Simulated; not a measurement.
# B3LYP/cc-pVDZ run of C2H3FGe (SMILES C#[C][GeH2][F])

Aim: the vertical singlet–triplet gap of C2H3FGe at B3LYP/cc-pVDZ, from 2 runs. 

Program for the calculation: unnamed code.

63 further runs of the same task are left out: 63 set aside as unsound or not needed. Runs told in other sessions of the task aren't counted.

## (1) The system as given

C2H3FGe: 7 atoms, total charge 0, spin state singlet. SMILES: `C#[C][GeH2][F]`. The shape is that of a PBE0-D4/def2-TZVP optimisation.

Bond lengths: C1–C2 1.205 Å, C2–Ge3 1.891 Å, Ge3–F4 1.737 Å, C1–H5 1.066 Å, Ge3–H6 1.530 Å, Ge3–H7 1.530 Å. Angles: C1–C2–Ge3 178.5°, C2–Ge3–F4 106.8°, C2–C1–H5 179.5°, C2–Ge3–H6 111.0°, C2–Ge3–H7 111.0°, F4–Ge3–H6 106.5°, F4–Ge3–H7 106.5°, H6–Ge3–H7 114.4°.

## (2) The energy at B3LYP/cc-pVDZ

job.yaml

```yaml
crystal:
  periodic: [false, false, false]
  atoms:
    - symbol: C
      position_ang: [1.589600, -1.011400, 0.749400]
    - symbol: C
      position_ang: [0.653200, -0.399300, 0.302800]
    - symbol: Ge
      position_ang: [-0.795200, 0.603200, -0.384600]
    - symbol: F
      position_ang: [-1.928600, -0.538300, -1.040400]
    - symbol: H
      position_ang: [2.414700, -1.560800, 1.142300]
    - symbol: H
      position_ang: [-1.525800, 1.349500, 0.733200]
    - symbol: H
      position_ang: [-0.346600, 1.489200, -1.548300]
basis:
  gaussian:
    orbitals: cc-pVDZ
accuracy: high
output:
  orbitals: {seedname: orbitals}
hamiltonian:
  xc: {name: B3LYP}
```

Launch:

```
$ dft run job.yaml --threads 1 --pin off --max-ram 2610MiB --events-out events.jsonl --progress --plain --runs-dir runs
```

Log:

```text
Warning: RAYON_NUM_THREADS=1 ignored (pool sized by the plan → 1); use --threads N
Functional definition: B3LYP
  name "B3LYP"
  parameter a0 = 0.2
  parameter ax = 0.72
  parameter ac = 0.81
  exchange = (1 - a0 - ax)*slater_x + ax*b88_x + a0*exact_x
  correlation = (1 - ac)*vwn_rpa_c + ac*lyp_c
1814 factors; integrals over basis functions are off by at most 4.7e-9 eV
mean field evaluation 1: about -61351.9571 eV, gradient 4.8e1 eV
mean field evaluation 2: about -61347.5548 eV, gradient 6.9e1 eV
mean field evaluation 4: about -61357.1052 eV, gradient 4.0e0 eV
mean field evaluation 8: about -61357.2519 eV, gradient 6.1e-1 eV
mean field evaluation 16: about -61357.2530 eV, gradient 2.4e-5 eV
mean field -61357.25298485 eV, -2254.8374577535 hartree, gradient 4.3e-8 eV, S^2 0.000000; 0 other end points of the search recorded, 0 dependent functions left out
reference -61357.25302321 eV, -2254.8374591630 hartree; 28, 28 occupied and 56, 56 virtual orbitals, 1814 factors
Total energy: -61357.25302321 eV, -2254.8374591630 hartree
```

Run time: 3 s. Hardware: 1 thread of AMD EPYC 9R45 (Zen 5), shared host; peak memory 0.29 GiB.

## (3) The triplet

input.yaml

```yaml
crystal:
  periodic: [false, false, false]
  atoms:
    - {symbol: C, position_ang: [1.589600, -1.011400, 0.749400]}
    - {symbol: C, position_ang: [0.653200, -0.399300, 0.302800]}
    - {symbol: Ge, position_ang: [-0.795200, 0.603200, -0.384600]}
    - {symbol: F, position_ang: [-1.928600, -0.538300, -1.040400]}
    - {symbol: H, position_ang: [2.414700, -1.560800, 1.142300]}
    - {symbol: H, position_ang: [-1.525800, 1.349500, 0.733200]}
    - {symbol: H, position_ang: [-0.346600, 1.489200, -1.548300]}
basis:
  gaussian:
    orbitals: cc-pVDZ
magnetization:
  spin_polarized: true
  initial_magnetization: 2
hamiltonian:
  xc: {name: B3LYP}
accuracy: high
output:
  orbitals: {seedname: orbitals}
```

Launch:

```
$ dft run input.yaml --threads 1 --pin off --max-ram 2610MiB --events-out events.jsonl --progress --plain --runs-dir runs
```

Log, cut to the lines that bear on the results:

```text
Warning: RAYON_NUM_THREADS=1 ignored (pool sized by the plan → 1); use --threads N
[... 7 set-up lines as earlier in the session ...]
1814 factors; integrals over basis functions are off by at most 4.7e-9 eV
mean field evaluation 1: about -61338.9478 eV, gradient 4.4e1 eV
mean field evaluation 2: about -61241.5131 eV, gradient 1.1e2 eV
mean field evaluation 4: about -61346.5415 eV, gradient 2.9e1 eV
mean field evaluation 8: about -61351.4519 eV, gradient 8.6e-1 eV
mean field evaluation 16: about -61351.5862 eV, gradient 2.2e-2 eV
mean field evaluation 32: about -61352.0322 eV, gradient 3.1e-2 eV
mean field -61352.03232594 eV, -2254.6456020770 hartree, gradient 1.6e-8 eV, S^2 2.005202; 4 other end points of the search recorded, 0 dependent functions left out
reference -61352.03236492 eV, -2254.6456035095 hartree; 29, 27 occupied and 55, 57 virtual orbitals, 1814 factors
Total energy: -61352.03236492 eV, -2254.6456035095 hartree
```

Run time: 13 s. Hardware: 1 thread of AMD EPYC 9R45 (Zen 5), shared host; peak memory 0.45 GiB.

## (4) Results

At B3LYP/cc-pVDZ:

| quantity | value |
| --- | --- |
| singlet: total energy | -2254.83746 Eh |
| singlet: HOMO energy | -8.13 eV |
| singlet: LUMO energy | -0.79 eV |
| singlet: HOMO–LUMO gap | 7.34 eV |
| triplet: total energy | -2254.64560 Eh |
| triplet: HOMO energy (highest over α and β) | -3.36 eV |
| triplet: ⟨S²⟩ | 2.005 |
| vertical energy of the triplet above the singlet | 5.221 eV |

**Reading.** At this shape the triplet lies 5.22 eV (504 kJ/mol) above the singlet.
